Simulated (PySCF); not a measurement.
# C3H6O2Si: the cost of one run

The runs use PySCF 2.14.0, with density-fitted response routines of our own; the level of theory stands in each step. All values are computed, except where a source is named. Atoms count from 0, in the outputs and in this text.

## 1. The starting structure

12 atoms, charge 0, multiplicity 1; geometry from: GFN2-xTB. The atoms were then displaced at random by about 0.01 Å, so the start is not that level's minimum.

Bonds of the start (Å): C0–C1 1.34, C1–Si2 1.89, Si2–C3 1.87, C3–O4 1.22, C3–O5 1.37, C0–H6 1.10, C0–H7 1.06, C1–H8 1.07, Si2–H9 1.45, Si2–H10 1.49, O5–H11 0.97.

## 2. Relaxing the molecule at PBE0-D3(BJ)/def2-SVP

What the job is given:

```
{"job": {"xc": "PBE0", "basis": "def2-SVP", "d3": "d3bj", "grid": 1, "shake": 0.01, "kind": "geom"}, "charge": 0, "multiplicity": 1}
C      2.443070    -0.157860    -0.708980
C      1.177380    -0.494280    -0.412410
Si    -0.145550     0.661290     0.283410
C     -1.724070    -0.341450     0.363780
O     -1.892410    -1.535540     0.178510
O     -2.801840     0.449020     0.667180
H      2.779820     0.876600    -0.573090
H      3.162100    -0.820320    -1.118300
H      0.887630    -1.515380    -0.554850
H     -0.388740     1.833710    -0.536780
H      0.159820     1.085160     1.674210
H     -3.617510    -0.069240     0.728290
```

Started as:

```sh
> OMP_NUM_THREADS=1 python probes_run.py task.json out
```

One launch serves the whole session: the jobs run in the order shown.

**Question.** How long does this first job take on 1 thread of Arm Neoverse V1, shared host, and how much memory does it need?

About 58 s, with a peak of 0.49 GiB.
